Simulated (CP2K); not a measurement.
**GFN1-xTB run of CH2F3Si (SMILES [CH2][Si](F)(F)F)**

Aim: the vertical ionisation energy of CH2F3Si at GFN1-xTB, from 2 runs. 

The results are computed with CP2K 2026.2.

## (1) The structure to begin with

The species is CH2F3Si (7 atoms), meant as a doublet with charge 0. SMILES: `[CH2][Si](F)(F)F`. The coordinates come from a PBE0-D4/def2-TZVP relaxation.

Bond lengths: C1–Si2 1.812 Å, Si2–F3 1.577 Å, Si2–F4 1.578 Å, Si2–F5 1.577 Å, C1–H6 1.084 Å, C1–H7 1.084 Å. Angles: C1–Si2–F3 111.1°, C1–Si2–F4 112.7°, C1–Si2–F5 111.2°, F3–Si2–F4 106.8°, F3–Si2–F5 108.2°, F4–Si2–F5 106.7°, Si2–C1–H6 122.2°, Si2–C1–H7 122.2°, H6–C1–H7 115.6°.

## (2) A single-point energy at GFN1-xTB

molecule.xyz

```xyz
7

C     -0.691800     0.401700     0.763500
Si     0.442900    -0.260900    -0.483500
F      0.009400     0.178500    -1.934200
F      0.495400    -1.838000    -0.481100
F      1.916900     0.241300    -0.236600
H     -1.731100     0.616200     0.542200
H     -0.380400     0.593100     1.784100
```

gas.inp

```
&GLOBAL
 PROJECT_NAME gas
 RUN_TYPE ENERGY
 PRINT_LEVEL MEDIUM
&END GLOBAL

&FORCE_EVAL
 METHOD Quickstep
 &DFT
  CHARGE 0
  MULTIPLICITY 2
  LSD T
  &QS
   METHOD XTB
   EPS_DEFAULT 1.0E-10
   &XTB
    GFN_TYPE 1
    CHECK_ATOMIC_CHARGES F
   &END XTB
  &END QS
  ! cluster boundary conditions
  &POISSON
   PERIODIC NONE
   POISSON_SOLVER ANALYTIC
  &END POISSON
  ! SCF settings
  &SCF
   SCF_GUESS ATOMIC
   EPS_SCF 1.0E-07
   MAX_SCF 40
   &OT ON
    MINIMIZER DIIS
    PRECONDITIONER FULL_SINGLE_INVERSE
   &END OT
   &OUTER_SCF
    EPS_SCF 1.0E-07
    MAX_SCF 5
   &END OUTER_SCF
  &END SCF
  ! extra output
  &PRINT
   &MOMENTS
    PERIODIC F
    REFERENCE COM
    MAX_MOMENT 1
   &END MOMENTS
   &MO_CUBES
    NLUMO 3
    NHOMO -1
    WRITE_CUBE F
   &END MO_CUBES
   &HIRSHFELD OFF
   &END HIRSHFELD
  &END PRINT
 &END DFT
 &SUBSYS
  &CELL
   ABC [angstrom] 15.6 14.5 15.7
   PERIODIC NONE
  &END CELL
  &TOPOLOGY
   COORD_FILE_NAME molecule.xyz
   COORD_FILE_FORMAT XYZ
   &CENTER_COORDINATES
   &END CENTER_COORDINATES
  &END TOPOLOGY
 &END SUBSYS
&END FORCE_EVAL
```

Command:

```console
OMP_NUM_THREADS=1 cp2k.psmp -i gas.inp > gas.out 2>&1
```

Log:

```text
CP2K| version string:                                       CP2K version 2026.2
[...]
 GLOBAL| Method name                                                        CP2K
[...]
 GLOBAL| Run type                                                         ENERGY
[...]
                             - Atoms:                                          7
[...]
                             - Spherical basis functions:                     29
[...]
 Number of electrons:                                                         16
[...]
     1 OT DIIS     0.80E-01    0.0     0.08501089       -20.4353949487 -2.04E+01
[...]
    18 OT DIIS     0.80E-01    0.0     0.00000009       -20.6147554885 -5.62E-12
  *** SCF run converged in    18 steps ***
[...]
 TB_DIPOLE| Moment [Debye]         -1.58504365       0.90228458       1.74390582
 TB_DIPOLE| Derivative [a.u.]       0.00000000       0.00000000       0.00000000
[...]
 ENERGY| Total FORCE_EVAL ( QS ) energy [hartree]            -20.614755488474319
[...]
```

Run time: 1.1 s. Hardware: 1 thread of Intel Xeon 6975P-C (Granite Rapids), shared host; peak memory 0.2 GiB.

## (3) The singlet cation, same level

molecule.xyz is that of step 2.

run.inp

```
&FORCE_EVAL
  METHOD QS
  &DFT
    CHARGE 1
    MULTIPLICITY 1
    ! Quickstep
    &QS
      METHOD XTB
      EPS_DEFAULT 1.0E-10
      &XTB
        GFN_TYPE 1
        CHECK_ATOMIC_CHARGES F
      &END XTB
    &END QS
    &POISSON
      PERIODIC NONE
      POISSON_SOLVER ANALYTIC
    &END POISSON
    &SCF
      SCF_GUESS ATOMIC
      EPS_SCF 1.0E-07
      MAX_SCF 40
      &OT ON
        MINIMIZER DIIS
        PRECONDITIONER FULL_SINGLE_INVERSE
      &END OT
      &OUTER_SCF
        EPS_SCF 1.0E-07
        MAX_SCF 5
      &END OUTER_SCF
    &END SCF
    &PRINT
      &MOMENTS
        PERIODIC F
        REFERENCE COM
        MAX_MOMENT 1
      &END MOMENTS
      &MO_CUBES
        NLUMO 3
        NHOMO -1
        WRITE_CUBE F
      &END MO_CUBES
      &HIRSHFELD OFF
      &END HIRSHFELD
    &END PRINT
  &END DFT
  ! structure
  &SUBSYS
    ! vacuum box
    &CELL
      ABC [angstrom] 15.6 14.5 15.7
      PERIODIC NONE
    &END CELL
    &TOPOLOGY
      COORD_FILE_NAME molecule.xyz
      COORD_FILE_FORMAT XYZ
      &CENTER_COORDINATES
      &END CENTER_COORDINATES
    &END TOPOLOGY
  &END SUBSYS
&END FORCE_EVAL
&GLOBAL
  PROJECT_NAME run
  RUN_TYPE ENERGY
  PRINT_LEVEL MEDIUM
&END GLOBAL
```

Command:

```console
OMP_NUM_THREADS=1 cp2k.psmp -i run.inp > run.out 2>&1
```

Log:

```text
CP2K| version string:                                       CP2K version 2026.2
[...]
 GLOBAL| Method name                                                        CP2K
[...]
 GLOBAL| Run type                                                         ENERGY
[...]
                             - Atoms:                                          7
[...]
                             - Spherical basis functions:                     29
[...]
 Number of electrons:                                                         30
[...]
     1 OT DIIS     0.80E-01    0.0     0.16869831       -19.7424447732 -1.97E+01
[...]
    20 OT DIIS     0.80E-01    0.0     0.00000008       -20.0611587864 -5.19E-13
  *** SCF run converged in    20 steps ***
[...]
 TB_DIPOLE| Moment [Debye]         -4.83997048       2.64345362       5.34956864
 TB_DIPOLE| Derivative [a.u.]       0.00000000       0.00000000       0.00000000
[...]
 ENERGY| Total FORCE_EVAL ( QS ) energy [hartree]            -20.061158786390813
[...]
```

Wall time 1.1 s (1 thread of Intel Xeon 6975P-C (Granite Rapids), shared host); peak memory 0.2 GiB.

## (4) Results

At GFN1-xTB:

```
                                                  quantity         value
                             doublet CH2F3Si: total energy  -20.61476 Eh
doublet CH2F3Si: dipole moment (from atomic charges alone)        2.52 D
       doublet CH2F3Si: HOMO energy (highest over α and β)     -10.87 eV
                        doublet CH2F3Si: dispersion energy  -4.35 kJ/mol
                              singlet cation: total energy  -20.06116 Eh
                               singlet cation: HOMO energy     -20.52 eV
                         singlet cation: dispersion energy  -4.35 kJ/mol
        vertical ionisation energy (to the singlet cation)     15.064 eV
```

The vertical ionisation energy comes to 15.06 eV (347 kcal/mol). Only the singlet of the ionised species was computed; a triplet could lie lower. No empirical shift is applied, and without it xTB methods put this difference several eV too high. The dipole (doublet CH2F3Si) comes from point charges on the atoms alone, without atomic dipoles, so it is partial.
